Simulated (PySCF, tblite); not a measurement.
# C₅H₈GeOS: geometry, infrared bands and NMR shifts

Wanted: the infrared bands and NMR shifts of C₅H₈GeOS (`C#C/C=C/OC[S][GeH3]`), by calculation.

Programs: tblite 0.8.0 and PySCF 2.14.0, with density-fitted response routines of our own. Each step states its level of theory. These are calculated values for one molecule in the gas phase, unless marked as measured. Atoms count from 0, in the outputs and in this text.

## Step 1: The starting structure

16 atoms, charge 0, multiplicity 1; geometry from: force field or distance geometry start.

Bonds of the start (Å): C0–C1 1.23, C1–C2 1.50, C2–C3 1.21, C3–O4 1.35, O4–C5 1.49, C5–S6 1.75, S6–Ge7 2.24, C0–H8 1.04, C2–H9 1.12, C3–H10 1.31, C5–H11 1.12, C5–H12 1.11, Ge7–H13 1.55, Ge7–H14 1.56, Ge7–H15 1.58.

## Step 2: Optimising the geometry with GFN2-xTB

What the job is given:

```
{"job": {"kind": "relax", "xc": "GFN2-xTB", "basis": "xTB"}, "charge": 0, "multiplicity": 1}
C     -4.350700     0.834400     0.291600
C     -3.373700     0.145300     0.019900
C     -2.176400    -0.707200    -0.257300
C     -1.115100    -0.697300     0.321000
O      0.126900    -0.883300     0.816800
C      1.216600    -1.327600    -0.099300
S      1.871800     0.079500    -0.918300
Ge     3.172400     1.321700     0.413500
H     -5.174800     1.425100     0.513900
H     -2.249600    -1.415100    -1.125100
H     -1.387800     0.223000     1.208800
H      1.947200    -1.750100     0.631200
H      0.864600    -2.164700    -0.730900
H      3.718800     0.502100     1.614100
H      2.495000     2.599000     0.994600
H      4.407100     1.824200    -0.438400
```

On the command line:

```
> OMP_NUM_THREADS=1 python probes_run.py task.json out
```

This one command runs all jobs of the session in turn.

The program printed:

```text
step      E/eV     max force
  0    -648.47238   13.107
  1    -649.14006   11.795
  2    -650.03797    5.584
  3    -650.28723    6.541
  4    -650.60840    2.094
  5    -650.68046    1.137
  6    -650.81169    0.897
  7    -650.84779    0.654
  8    -650.88872    0.493
  9    -650.90709    0.505
 10    -650.94259    0.495
 11    -650.97065    0.471
 12    -651.00938    0.530
 13    -651.04633    0.550
 14    -651.08602    0.578
 15    -651.12357    0.557
 16    -651.15996    0.478
 17    -651.20050    0.523
 18    -651.24860    0.653
 19    -651.29130    0.603
 20    -651.32264    0.641
 21    -651.34673    0.493
 22    -651.36504    0.452
 23    -651.38315    0.412
 24    -651.40178    0.444
 25    -651.41707    0.382
 26    -651.42836    0.335
 27    -651.43656    0.241
 28    -651.44431    0.235
 29    -651.45240    0.234
 30    -651.46274    0.289
 31    -651.47502    0.302
 32    -651.48898    0.286
 33    -651.50235    0.298
 34    -651.51262    0.228
 35    -651.51978    0.219
 36    -651.52435    0.260
 37    -651.52764    0.200
 38    -651.53053    0.171
 39    -651.53472    0.162
 40    -651.53798    0.191
 41    -651.54185    0.186
 42    -651.54449    0.116
 43    -651.54670    0.133
 44    -651.54893    0.125
 45    -651.55135    0.124
 46    -651.55327    0.098
 47    -651.55442    0.066
 48    -651.55521    0.083
 49    -651.55616    0.088
 50    -651.55758    0.098
 51    -651.55952    0.115
 52    -651.56183    0.131
 53    -651.56434    0.160
 54    -651.56751    0.171
 55    -651.57128    0.146
 56    -651.57458    0.111
 57    -651.57650    0.087
 58    -651.57789    0.079
 59    -651.57939    0.108
 60    -651.58122    0.116
 61    -651.58287    0.087
 62    -651.58391    0.087
 63    -651.58457    0.084
 64    -651.58532    0.078
 65    -651.58635    0.081
 66    -651.58715    0.068
 67    -651.58768    0.060
 68    -651.58818    0.080
 69    -651.58897    0.101
 70    -651.59016    0.113
 71    -651.59146    0.079
 72    -651.59234    0.051
 73    -651.59284    0.056
 74    -651.59335    0.055
 75    -651.59404    0.072
 76    -651.59484    0.082
 77    -651.59553    0.065
 78    -651.59606    0.056
 79    -651.59659    0.051
 80    -651.59728    0.069
 81    -651.59821    0.080
 82    -651.59926    0.076
 83    -651.60031    0.080
 84    -651.60136    0.078
 85    -651.60255    0.126
 86    -651.60384    0.129
 87    -651.60494    0.081
 88    -651.60566    0.079
 89    -651.60631    0.076
 90    -651.60723    0.080
 91    -651.60863    0.091
 92    -651.61016    0.129
 93    -651.61144    0.126
 94    -651.61235    0.087
 95    -651.61311    0.063
 96    -651.61377    0.067
 97    -651.61419    0.050
 98    -651.61439    0.031
 99    -651.61452    0.028
100    -651.61466    0.037
101    -651.61483    0.047
102    -651.61506    0.050
103    -651.61530    0.039
104    -651.61558    0.044
105    -651.61591    0.051
106    -651.61630    0.056
107    -651.61675    0.066
108    -651.61724    0.046
109    -651.61774    0.054
110    -651.61826    0.089
111    -651.61888    0.072
112    -651.61973    0.100
113    -651.62063    0.068
114    -651.62126    0.050
115    -651.62153    0.033
116    -651.62165    0.050
117    -651.62172    0.027
118    -651.62184    0.022
119    -651.62192    0.030
120    -651.62201    0.035
121    -651.62207    0.026
122    -651.62212    0.018
123    -651.62218    0.023
124    -651.62226    0.035
125    -651.62238    0.049
126    -651.62252    0.055
127    -651.62268    0.049
128    -651.62286    0.033
129    -651.62299    0.024
130    -651.62306    0.024
131    -651.62310    0.023
132    -651.62314    0.018
133    -651.62317    0.015
134    -651.62319    0.012
135    -651.62321    0.010
136    -651.62322    0.006
```

Step by step: (not every step is listed)

```
step  energy from step 0 (eV)  largest force (eV/Å)
   0                   0.0000               13.1070
   1                  -0.6677               11.7951
   2                  -1.5656                5.5844
   3                  -1.8148                6.5407
   4                  -2.1360                2.0943
   5                  -2.2081                1.1373
   6                  -2.3393                0.8973
   7                  -2.3754                0.6537
   8                  -2.4163                0.4931
  20                  -2.8503                0.6407
  32                  -3.0166                0.2857
  44                  -3.0765                0.1253
  56                  -3.1022                0.1109
  68                  -3.1158                0.0803
  80                  -3.1249                0.0691
  92                  -3.1378                0.1291
 104                  -3.1432                0.0437
 116                  -3.1493                0.0503
 128                  -3.1505                0.0326
 131                  -3.1507                0.0229
 132                  -3.1508                0.0177
 133                  -3.1508                0.0146
 134                  -3.1508                0.0117
 135                  -3.1508                0.0105
 136                  -3.1508                0.0064
```

Distances of close pairs at the start and the end, largest changes first:

```
   bond  before (Å)  after (Å)  change (Å)
 C3–H10       1.307      1.082      -0.226
  C2–C3       1.209      1.333      +0.124
  O4–C5       1.491      1.386      -0.105
  C1–C2       1.496      1.409      -0.087
  C5–S6       1.755      1.841      +0.086
Ge7–H15       1.582      1.496      -0.086
Ge7–H14       1.558      1.500      -0.058
Ge7–H13       1.553      1.499      -0.054
```

The final coordinates are the input of the step that follows.

## Step 3: Infrared spectrum with GFN2-xTB

What the job is given:

```
{"job": {"kind": "ir", "xc": "GFN2-xTB", "basis": "xTB"}, "charge": 0, "multiplicity": 1}
C     -3.857521     0.851925    -0.039555
C     -2.762919     0.358353    -0.041380
C     -1.483193    -0.228684    -0.092291
C     -0.716524    -0.319966     0.994282
O      0.529573    -0.865429     1.099931
C      1.067338    -1.506643    -0.004934
S      1.693573    -0.314303    -1.260503
Ge     2.430439     1.133065     0.234494
H     -4.812365     1.285354    -0.029007
H     -1.168220    -0.584360    -1.063249
H     -1.031438     0.065198     1.954585
H      1.916175    -2.088914     0.355595
H      0.349917    -2.160513    -0.507605
H      3.203374     0.400225     1.289905
H      1.307536     1.903146     0.864582
H      3.326656     2.080488    -0.498778
```

The program printed:

```text
mode    cm-1     km/mol
  1      34.1      0.28
  2      73.8      3.59
  3     114.0      1.45
  4     122.8      2.32
  5     152.8      1.32
  6     193.3      0.49
  7     217.9      2.41
  8     280.9      4.04
  9     341.2      6.80
 10     398.1     19.83
 11     421.4      5.35
 12     443.3     18.84
 13     502.2     67.00
 14     534.5     43.06
 15     589.3     22.62
 16     629.4     29.12
 17     661.9     16.41
 18     682.2     20.47
 19     733.2      6.58
 20     748.4    470.89
 21     822.6    133.57
 22     846.8    115.88
 23     917.1      6.59
 24     956.8     27.29
 25     972.2     44.34
 26    1068.2     18.37
 27    1136.9    258.76
 28    1192.8     55.01
 29    1249.2     10.46
 30    1257.9     34.80
 31    1274.3      3.48
 32    1437.0      1.03
 33    1666.1    187.16
 34    1943.0     72.68
 35    2020.2    427.01
 36    2058.8    388.15
 37    2259.7      5.78
 38    2951.6     12.80
 39    2980.5      8.56
 40    3067.3      0.96
 41    3078.7     32.22
 42    3399.7      8.13
```

Which atoms move in the most intense modes:

```
cm⁻¹  km/mol                                atoms
 748   470.9         H13 36 %, H15 31 %, H14 29 %
 823   133.6         H13 54 %, H15 27 %, H14 18 %
 847   115.9         H14 52 %, H15 34 %, H13 11 %
1137   258.8  O4 36 %, C3 24 %, C5 14 %, H11 12 %
1666   187.2                     C3 50 %, C2 44 %
1943    72.7         H14 42 %, H13 38 %, H15 19 %
2020   427.0                   H14 52 %, H13 44 %
2059   388.1                   H15 78 %, H13 16 %
```

## Step 4: Shielding tensors: PBE0/pcSseg-1

The job, as its differences from that of step 3:

```diff
@@ -1,2 +1,2 @@
-{"job": {"kind": "ir", "xc": "GFN2-xTB", "basis": "xTB"}, "charge": 0, "multiplicity": 1}
+{"job": {"kind": "nmr", "xc": "PBE0", "basis": "pcSseg-1"}, "charge": 0, "multiplicity": 1}
 C     -3.857521     0.851925    -0.039555
```

With the program's defaults for keys left out, this is: GIAO PBE0/pcSseg-1 NMR shielding, non-relativistic, gas phase.

The program printed:

```text
coarse grid: 64592 points
cycle   1  E = -2744.5795839212  dE =  4.971e-01  |g| = 9.932e-01  |ddm| = 3.992e+00
cycle   2  E = -2744.5395769884  dE =  4.001e-02  |g| = 1.056e+00  |ddm| = 1.333e+00
cycle   3  E = -2744.6763050273  dE = -1.367e-01  |g| = 1.422e-01  |ddm| = 7.831e-01
cycle   4  E = -2744.6793728813  dE = -3.068e-03  |g| = 7.730e-02  |ddm| = 1.485e-01
cycle   5  E = -2744.6806188001  dE = -1.246e-03  |g| = 2.400e-02  |ddm| = 6.427e-02
cycle   6  E = -2744.6807524014  dE = -1.336e-04  |g| = 5.621e-03  |ddm| = 2.031e-02
cycle   7  E = -2744.6807585382  dE = -6.137e-06  |g| = 1.622e-03  |ddm| = 4.852e-03
final grid: 135008 points
cycle   8  E = -2744.6806754339  dE =  8.522e-07  |g| = 2.503e-03  |ddm| = 4.621e-03
cycle   9  E = -2744.6806718577  dE =  3.576e-06  |g| = 4.568e-03  |ddm| = 5.897e-03
cycle  10  E = -2744.6806769619  dE = -5.104e-06  |g| = 5.304e-04  |ddm| = 3.878e-03
cycle  11  E = -2744.6806770240  dE = -6.210e-08  |g| = 9.770e-05  |ddm| = 4.892e-04
cycle  12  E = -2744.6806770263  dE = -2.345e-09  |g| = 2.192e-05  |ddm| = 8.787e-05
cycle  13  E = -2744.6806770265  dE = -1.241e-10  |g| = 3.500e-06  |ddm| = 2.080e-05
converged SCF energy = -2744.6806770265

GIAO shielding tensors (ppm)
atom      isotropic    diamagn.    paramagn.     s11        s22        s33       span
  0 C       99.364     257.639    -158.275     32.891     51.167    214.034    181.142
  1 C      103.884     248.468    -144.584      1.891     10.801    298.959    297.068
  2 C       92.426     261.826    -169.399      6.076    103.117    168.086    162.010
  3 C       23.724     251.500    -227.777    -86.520     54.578    103.114    189.634
  4 O      180.069     397.354    -217.285     75.734    159.464    305.008    229.274
  5 C      116.704     248.781    -132.077     78.447    118.339    153.326     74.879
  6 S      644.586    1058.142    -413.556    401.835    603.933    927.991    526.155
  7 Ge    1511.204    2756.396   -1245.191   1380.618   1511.069   1641.925    261.307
  8 H       29.165      33.392      -4.226     24.968     25.094     37.434     12.465
  9 H       26.203      31.557      -5.354     21.234     25.762     31.614     10.379
 10 H       24.804      30.619      -5.815     21.624     25.184     27.605      5.981
 11 H       26.347      29.520      -3.173     19.995     25.701     33.344     13.349
 12 H       27.002      30.179      -3.176     22.585     25.578     32.844     10.260
 13 H       27.308      29.179      -1.871     20.684     22.382     38.857     18.172
 14 H       27.523      29.736      -2.213     19.748     24.405     38.417     18.669
 15 H       27.589      28.582      -0.993     20.801     21.877     40.088     19.287
```

Run time: 82 s. Hardware: 1 thread of Arm Neoverse N1, shared host; peak memory 0.9 GiB.

Shifts follow as δ = σ(reference) − σ, with reference shieldings (ppm) from runs at the same level and on the same kind of geometry: 1H TMS 31.72, 13C TMS 186.9, 17O H2O 336.1, 33S CS2 504, 73Ge GeMe4 1331. The references are single molecules in the gas phase, so shifts against H2O, NH3, PH3, H3PO4 or CFCl3 are not on the usual liquid scales and can be off by tens of ppm. Atoms listed in one row are averaged.

```
        atoms                                                  environment  σ (ppm)  δ (ppm)
           C3                                 alkene carbon bearing oxygen     23.7    163.2
           C2                β carbon of an enol-ether or enamine type C=C     92.4     94.5
           C0                                       terminal alkyne carbon     99.4     87.6
           C1                                                alkyne carbon    103.9     83.0
           C5                                    sp3 CH2 bonded to O and S    116.7     70.2
          H10                  hydrogen on an alkene carbon bearing oxygen    24.80     6.91
           H9  hydrogen on a β carbon of an enol-ether or enamine type C=C    26.20     5.51
     H11, H12                     hydrogen on an sp3 CH2 bonded to O and S    26.67     5.04
H13, H14, H15                          hydrogen on a germanium bonded to S    27.47     4.24
           H8                         hydrogen on a terminal alkyne carbon    29.17     2.55
           O4                                                 ether oxygen    180.1    156.0
           S6                                       sulfur bonded to C, Ge      645     -141
          Ge7                                   germanium bonded to S, 3 H     1511     -180
```

Charges from the same density, by scheme (e):

```
atoms  Mulliken    IAO  Hirshfeld  ESP fit
   C0     -0.35  -0.25      -0.12    -0.46
   C1      0.29  -0.02      -0.05     0.09
   C2     -0.28  -0.24      -0.07    -0.31
   C3      0.21   0.07       0.05     0.06
   O4     -0.45  -0.31      -0.08    -0.20
   C5     -0.07  -0.14       0.01    -0.22
   S6     -0.23  -0.19      -0.10    -0.24
  Ge7      0.19   0.45       0.28     0.25
```

Mayer bond orders: C0–C1 2.37, C1–C2 1.15, C2–C3 1.78, C3–O4 1.00, O4–C5 0.90, C5–S6 1.00, S6–Ge7 0.96.

The fields below are evaluated on a grid from the run's orbitals.

Frontier orbitals at PBE0/pcSseg-1, with the share of their density that lies nearest to each atom:

```
orbital  energy (eV)                                   lies on
   HOMO        -6.69  C0 25 %; C2, C3 about 18 % each; O4 12 %
   LUMO        -0.64  C3 29 %; C0, C2 about 16 % each; C1 10 %
```

ELF in a plane through or near 7 of the atoms.

Ten even steps from '0' (0.00) to '9' (1.00):
```
0000000000000000000000000000
0000000000000000000000000000
0000000000000000000000000000
0000000210023000000000000000
0000004763389600000000000000
0000005874599700001221110000
0000002623289200003565995000
0000001424644002126777998000
0000001314230027565734998000
0000001232320038685363882000
0000000012321016866487410000
0000000001364005256565300000
0000000001622402651122100000
0000000015826940330000000000
0000000028859990000000000000
0000000015529990000000000000
0000000000003520000000000000
0000000000000000000000000000
0000000000000000000000000000
0000000000000000000000000000
```
The map spans 14.9 Å across and 9.6 Å up, centred on the molecule. Atoms in the plane (x, y in Å): C0 (3.9, 0.6), C1 (2.8, 0.2), C2 (1.5, -0.3), C5 (-1.1, -1.5), Ge7 (-2.4, 1.2), H8 (4.9, 1.0), H12 (-0.4, -2.2).

On the surface of density 0.002 e/bohr³ the electrostatic potential runs from -0.86 V near C0 to 1.30 V near H8.

## Step 5: Outcome

```
                                                              quantity                              value
                             strongest single infrared mode (GFN2-xTB)               748 cm⁻¹, 471 km/mol
                                          zero-point energy (GFN2-xTB)                      66.4 kcal/mol
                                13C shifts against TMS (PBE0/pcSseg-1)  163.2, 94.5, 87.6, 83.0, 70.2 ppm
1H shifts against TMS (PBE0/pcSseg-1, means over atoms taken as alike)   6.91, 5.51, 5.04, 4.24, 2.55 ppm
                                17O shifts against H2O (PBE0/pcSseg-1)                          156.0 ppm
                                33S shifts against CS2 (PBE0/pcSseg-1)                           -141 ppm
                             73Ge shifts against GeMe4 (PBE0/pcSseg-1)                           -180 ppm
                                 surface potential, least and greatest                 -0.86 V and 1.30 V
```

In words: The optimisation took 136 steps and gained 3.151 eV; among the close pairs (by a distance rule), C3–H10 changed most, from 1.307 to 1.082 Å. All 42 modes are real, so the xTB geometry is a minimum. The strongest single mode, at 748 cm⁻¹, has its largest shares on H13, H15 and H14 (the list is cut at 3 atoms). Unscaled tight-binding wavenumbers are off by several per cent, some by more. Its intensities can rank the bands wrongly. The most deshielded carbon is C3 (alkene carbon bearing oxygen), at 163.2 ppm: an sp2 carbon further deshielded by the attached heteroatom. The most deshielded hydrogen is H10 (hydrogen on an alkene carbon bearing oxygen), at 6.91 ppm: attached to an sp2 carbon and in the plane of the double bond. At PBE0/pcSseg-1: The widest tensor belongs to S6: span 526 ppm, with a paramagnetic part of -414 ppm. By nearest atom (PBE0/pcSseg-1), the HOMO sits on C0 25 %; C2, C3 about 18 % each and the LUMO on C3 29 %; C0, C2 about 16 % each. Spin-orbit coupling is left out, which matters for shieldings and couplings at and beside the heavy atoms.
